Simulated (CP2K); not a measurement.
**C2H6Ge2 (SMILES [GeH3][C]#[C][GeH3]) at IPEA1-xTB**

What is the energy difference between two shapes of C2H6Ge2 at IPEA1-xTB? 

The calculation is run with CP2K 2026.2.

2 further runs of the same task are left out: 1 that didn't finish, 1 set aside as unsound or not needed.

### 1 The system as given

The species is C2H6Ge2 (10 atoms), meant as a singlet with charge 0. SMILES: `[GeH3][C]#[C][GeH3]`. Geometry: a rough force-field guess.

Bond lengths: Ge1–C2 1.875 Å, C2–C3 1.211 Å, C3–Ge4 1.847 Å, Ge1–H5 1.614 Å, Ge1–H6 1.572 Å, Ge1–H7 1.529 Å, Ge4–H8 1.572 Å, Ge4–H9 1.627 Å, Ge4–H10 1.506 Å. Some angles: Ge1–C2–C3 179.3°, C2–C3–Ge4 175.6°, C2–Ge1–H5 107.7°, C2–Ge1–H6 110.3°, C2–Ge1–H7 112.9°, C3–Ge4–H8 107.5°, C3–Ge4–H9 108.3°, C3–Ge4–H10 114.6°, H5–Ge1–H6 106.2°, H5–Ge1–H7 108.9°.

### 2 Energy and gradient at IPEA1-xTB

Contents of mol.inp:

```
&global
    project_name mol
    run_type ENERGY_FORCE
    print_level MEDIUM
&end global

&force_eval
    method QS
    &dft
        &qs
            method XTB
            eps_default 1.0E-10
            &xtb
                gfn_type TBLITE
                &tblite
                    method IPEA1
                &end tblite
                check_atomic_charges F
            &end xtb
        &end qs
        &poisson
            periodic NONE
            poisson_solver ANALYTIC
        &end poisson
        &scf
            scf_guess ATOMIC
            eps_scf 1.0E-07
            max_scf 150
            added_mos 2
            &diagonalization
                algorithm STANDARD
            &end diagonalization
            &mixing
                method DIRECT_P_MIXING
                alpha 0.4
            &end mixing
            &smear ON
                method FERMI_DIRAC
                electronic_temperature [K] 300
            &end smear
        &end scf
        &print
            &moments
                periodic F
                reference COM
                max_moment 1
            &end moments
            &mo ON
                energies T
                occupation_numbers T
                ndigits 6
                &each
                    qs_scf 0
                &end each
                add_last NUMERIC
            &end mo
            &hirshfeld OFF
            &end hirshfeld
        &end print
    &end dft
    ! structure
    &subsys
        ! vacuum box
        &cell
            abc 20.3 22.4 19
            periodic NONE
        &end cell
        &coord
            UNIT bohr
            Ge     1.9299773     4.2121995    -0.4813132
            C      0.4257553     1.0229088    -0.1281234
            C     -0.5236431    -1.0487980     0.0873053
            Ge    -1.7272097    -4.3002608     0.4837699
            H      0.3199306     5.7717905    -2.5486736
            H      1.7170052     5.7404210     2.0565889
            H      4.6797178     4.0680134    -1.3547447
            H     -3.5073317    -4.8826744    -1.8224519
            H     -3.4510178    -4.3864323     3.0273413
            H      0.2940414    -6.2939218     0.6859706
        &end coord
        &topology
            &center_coordinates
            &end center_coordinates
        &end topology
    &end subsys
    &print
        &forces ON
        &end forces
    &end print
&end force_eval
```

Command:

```console
$ OMP_NUM_THREADS=1 cp2k.psmp mol.inp > mol.out
```

The program printed:

```text
CP2K| version string:                                       CP2K version 2026.2
[...]
 GLOBAL| Method name                                                        CP2K
[...]
 GLOBAL| Run type                                                   ENERGY_FORCE
[...]
                             - Atoms:                                         10
[...]
                             - Spherical basis functions:                     40
[...]
 Number of electrons:                                                         22
[...]
  *** SCF run converged in    14 steps ***
[...]
  Fermi energy:                                                -0.31521387588337
[...]
 TB_DIPOLE| Moment [Debye]          0.08992031       0.04601936      -0.00467853
 TB_DIPOLE| Derivative [a.u.]       0.00000000       0.00000000       0.00000000
[...]
 ENERGY| Total FORCE_EVAL ( QS ) energy [hartree]            -12.559019788234895
 FORCES| Atomic forces [hartree/bohr]
 FORCES|   Atom     x               y               z               |f|
 FORCES|      1 -1.09803247E-03  6.31041520E-02 -1.06423618E-02   6.40046838E-02
 FORCES|      2  2.13777611E-02  4.15377310E-02 -3.85892246E-03   4.68751858E-02
 FORCES|      3 -8.57082753E-03 -2.50970199E-02  3.26526768E-03   2.67204316E-02
 FORCES|      4 -5.89060051E-02 -5.26463977E-02  1.74018511E-02   8.08973735E-02
 FORCES|      5  2.50089345E-02 -2.22880546E-02  2.98496044E-02   4.48687315E-02
 FORCES|      6  3.62540755E-03 -1.85191983E-02 -2.93648188E-02   3.49055421E-02
 FORCES|      7 -2.06869124E-02 -1.89072905E-04  7.08811395E-03   2.18683665E-02
 FORCES|      8  1.98949326E-02  4.20656900E-03  2.75607611E-02   3.42505346E-02
 FORCES|      9  2.66869683E-02 -1.61205122E-04 -4.01185253E-02   4.81841918E-02
 FORCES|     10 -7.33222654E-03  1.00524966E-02 -1.18096988E-03   1.24983568E-02
 FORCES| Sum    -5.46437895E-17  3.86843335E-16 -1.29453739E-16
 FORCES| Total atomic force                                       4.11572570E-16
[...]
```

It took 0.24 s on 1 thread of Arm Neoverse V2, shared host.

### 3 The distorted shape

Contents of molecule.inp:

```
&GLOBAL
   PROJECT_NAME molecule
   RUN_TYPE ENERGY_FORCE
   PRINT_LEVEL MEDIUM
&END GLOBAL

&FORCE_EVAL
   METHOD QS
   &DFT
      CHARGE 0
      MULTIPLICITY 1
      &QS
         METHOD XTB
         EPS_DEFAULT 1.0E-10
         &XTB
            GFN_TYPE TBLITE
            &TBLITE
               METHOD IPEA1
            &END TBLITE
            CHECK_ATOMIC_CHARGES F
         &END XTB
      &END QS
      &POISSON
         PERIODIC NONE
         POISSON_SOLVER ANALYTIC
      &END POISSON
      &SCF
         SCF_GUESS ATOMIC
         EPS_SCF 1.0E-07
         MAX_SCF 150
         ADDED_MOS 2
         &DIAGONALIZATION
            ALGORITHM STANDARD
         &END DIAGONALIZATION
         &MIXING
            METHOD DIRECT_P_MIXING
            ALPHA 0.4
         &END MIXING
         &SMEAR ON
            METHOD FERMI_DIRAC
            ELECTRONIC_TEMPERATURE [K] 300
         &END SMEAR
      &END SCF
      &PRINT
         &MOMENTS
            PERIODIC F
            REFERENCE COM
            MAX_MOMENT 1
         &END MOMENTS
         &MO ON
            ENERGIES T
            OCCUPATION_NUMBERS T
            NDIGITS 6
            &EACH
               QS_SCF 0
            &END EACH
            ADD_LAST NUMERIC
         &END MO
         &HIRSHFELD OFF
         &END HIRSHFELD
      &END PRINT
   &END DFT
   # structure
   &SUBSYS
      # vacuum box
      &CELL
         ABC [angstrom] 20.3 22.4 19
         PERIODIC NONE
      &END CELL
      &COORD
         UNIT bohr
         Ge     1.9576410     4.1893660    -0.4142299
         C      0.4421165     1.0245131    -0.1243912
         C     -0.5181724    -1.0593162     0.1463083
         Ge    -1.7028417    -4.2781944     0.5073253
         H      0.2884856     5.8552087    -2.5707418
         H      1.7013658     5.7256604     1.9859812
         H      4.7272708     4.0594284    -1.3387632
         H     -3.4859646    -4.9353769    -1.8352302
         H     -3.3868276    -4.3783594     3.0277627
         H      0.3370100    -6.2163108     0.6501281
      &END COORD
      &TOPOLOGY
         &CENTER_COORDINATES
         &END CENTER_COORDINATES
      &END TOPOLOGY
   &END SUBSYS
   &PRINT
      &FORCES ON
      &END FORCES
   &END PRINT
&END FORCE_EVAL
```

Command:

```console
$ OMP_NUM_THREADS=1 cp2k.psmp -i molecule.inp -o molecule.out
```

The program printed:

```text
CP2K| version string:                                       CP2K version 2026.2
[...]
 GLOBAL| Method name                                                        CP2K
[...]
 GLOBAL| Run type                                                   ENERGY_FORCE
[...]
                             - Atoms:                                         10
[...]
                             - Spherical basis functions:                     40
[...]
 Number of electrons:                                                         22
[...]
  *** SCF run converged in    15 steps ***
[...]
  Fermi energy:                                                -0.32182638080877
[...]
 TB_DIPOLE| Moment [Debye]          0.10072669       0.05124655       0.01794524
 TB_DIPOLE| Derivative [a.u.]       0.00000000       0.00000000       0.00000000
[...]
 ENERGY| Total FORCE_EVAL ( QS ) energy [hartree]            -12.552024188900560
 FORCES| Atomic forces [hartree/bohr]
 FORCES|   Atom     x               y               z               |f|
 FORCES|      1  1.04471737E-03  6.77879422E-02 -4.04382743E-02   7.89401708E-02
 FORCES|      2  8.51294409E-03  1.39805752E-02 -1.07998531E-03   1.64040564E-02
 FORCES|      3  6.09953009E-03  1.27742367E-02 -1.89051123E-03   1.42814363E-02
 FORCES|      4 -6.79309025E-02 -6.47919045E-02  1.00101665E-02   9.44076366E-02
 FORCES|      5  3.27918222E-02 -3.10105159E-02  3.84371119E-02   5.92820991E-02
 FORCES|      6  3.07573735E-03 -9.50264034E-03 -1.08965685E-02   1.47815946E-02
 FORCES|      7 -2.72462914E-02  2.48241419E-04  9.24479162E-03   2.87730462E-02
 FORCES|      8  2.29040515E-02  7.66814182E-03  3.27466368E-02   4.06907630E-02
 FORCES|      9  2.31938705E-02 -1.07246163E-03 -3.64168672E-02   4.31890498E-02
 FORCES|     10 -2.44547926E-03  3.91838517E-03  2.83499710E-04   4.62757855E-03
 FORCES| Sum    -3.85975973E-17  1.96023753E-16  7.26415456E-17
 FORCES| Total atomic force                                       2.12583820E-16
[...]
```

Run time: 0.24 s. Hardware: 1 thread of Arm Neoverse V2, shared host.

### 4 Outcome

Level: IPEA1-xTB.

| quantity | value |
| --- | --- |
| first shape: total energy | -12.55902 Eh |
| first shape: dipole moment (from atomic charges alone) | 0.10 D |
| first shape: HOMO energy | -14.17 eV |
| first shape: LUMO energy | -7.68 eV |
| first shape: HOMO–LUMO gap | 6.49 eV |
| first shape: largest force on an atom | 4.160 eV/Å |
| distorted shape: total energy | -12.55202 Eh |
| distorted shape: dipole moment (from atomic charges alone) | 0.11 D |
| distorted shape: HOMO energy | -14.10 eV |
| distorted shape: LUMO energy | -7.86 eV |
| distorted shape: HOMO–LUMO gap | 6.24 eV |
| distorted shape: largest force on an atom | 4.855 eV/Å |
| energy change with the atoms displaced | 0.190 eV |

In words: With the atoms displaced the energy rises by 0.19 eV (18.4 kJ/mol). The first shape isn't relaxed at this level, so the change isn't measured from a minimum. The largest force (first shape) is 4.16 eV/Å: the shape isn't a stationary point for this species at this level. The dipole (first shape) comes from point charges on the atoms alone, without atomic dipoles, so it is partial. The dipole (distorted shape) comes from point charges on the atoms alone, without atomic dipoles, so it is partial.
